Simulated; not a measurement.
**RuAs (Pnma): energies of magnetic orders**

An exercise on one series of results from a longer session: the logs are not shown, and one member is left open.

Program: an electronic-structure code. Level of theory: DFT PBE, scalar-relativistic, plane waves, PAW. These are calculated values, not measurements.

**The starting structure**

It takes space group Pnma (No. 62, orthorhombic). The conventional cell has a = 5.755 Å, b = 3.351 Å, c = 6.414 Å, α = 90.00°, β = 90.00°, γ = 90.00°. Around As (site symmetry m) lie 6 Ru at 2.47 to 2.61 Å. Ru (site symmetry m) has 6 As at 2.47 to 2.61 Å as nearest neighbours.

As a file:

```
CELL_PARAMETERS angstrom
5.75517 0.00000 0.00000
0.00000 3.35078 0.00000
0.00000 0.00000 6.41407
ATOMIC_POSITIONS crystal
As 0.69647 0.25000 0.06901
As 0.30353 0.75000 0.93099
As 0.19647 0.25000 0.43099
As 0.80353 0.75000 0.56901
Ru 0.49884 0.25000 0.70351
Ru 0.50116 0.75000 0.29649
Ru 0.99884 0.25000 0.79649
Ru 0.00116 0.75000 0.20351
```

This cell comes from an earlier session at PBE: 15.461 Å³/atom at 0.00 GPa, on a 6×10×6 mesh.

Set-up of the first run:

input.yaml

```yaml
crystal:
  lattice:
    - [5.7551668775, 0.0, 0.0]
    - [0.0, 3.3507769338, 0.0]
    - [0.0, 0.0, 6.4140717549]
  atoms:
    - { symbol: As, position: [0.6964710614, 0.25, 0.0690053901] }
    - { symbol: As, position: [0.3035289386, 0.75, 0.9309946099] }
    - { symbol: As, position: [0.1964710614, 0.25, 0.4309946099] }
    - { symbol: As, position: [0.8035289386, 0.75, 0.5690053901] }
    - { symbol: Ru, position: [0.4988370845, 0.25, 0.7035069411], spin: 1.0 }
    - { symbol: Ru, position: [0.5011629155, 0.75, 0.2964930589], spin: -1.0 }
    - { symbol: Ru, position: [0.9988370845, 0.25, 0.7964930589], spin: -1.0 }
    - { symbol: Ru, position: [0.0011629155, 0.75, 0.2035069411], spin: 1.0 }
basis:
  ecutwfc: 420
  ecutrho_ratio: 4
kpoints:
  mp_grid: { grid: [6, 10, 6] }
hamiltonian:
  xc: pbe
  pseudopotentials: { kind: paw, frozen_core: stored }
scf:
  occupations: { method: gaussian, width: 0.05 }
  lower_state_search: "off"
output:
  forces: true
  stress: true
  eigenvalues: true
  populations: true
magnetization:
  spin_polarized: true
```

The run is started by

```console
$ dft run input.yaml --threads 2 --pin off --max-ram 5120MiB --backend cpu --events-out ev --progress --plain --runs-dir out
```

Among the steps run: Antiferromagnetic, in the cell as typed; No spin polarisation.

One table of the session follows, with a row left open; its other results are not shown here.

```
                                      order  above the lowest (meV/atom)  largest moment (μB)
                              ferromagnetic                            ?                    ?
antiferromagnetic, in the cell as typed (1)                          1.0                 0.19
antiferromagnetic, in the cell as typed (2)                          1.6                 0.17
antiferromagnetic, in the cell as typed (3)                          0.0                 0.22
                       no spin polarisation                          3.4                 0.00
```

Estimate the missing values for ferromagnetic.

The run gave: above the lowest (meV/atom): 2.2; largest moment (μB): 0.17. In the column «above the lowest (meV/atom)» it lies between antiferromagnetic, in the cell as typed (2) (1.6) and no spin polarisation (3.4).

The first row is the run of the earlier session that started with parallel moments (-5367.6510 eV/atom).

The work goes on in this order: antiferromagnetic, in the cell as typed (3), the lowest.

Caveats from the session: Only these orders were tried, at zero temperature; the one found in experiment may not be among them.

Wall time of the runs with 8 atoms in the input, where recorded: PBE single point (4 runs), 46 s to 4.9 min each; PBE cell relaxation (2 runs), 11 to 16 min each. They ran on 2 threads of Intel Xeon at 2.5 GHz (Skylake/Cascade Lake). The times give a sense of scale, and aren't a controlled comparison. The hosts were shared, and the program was a development build.
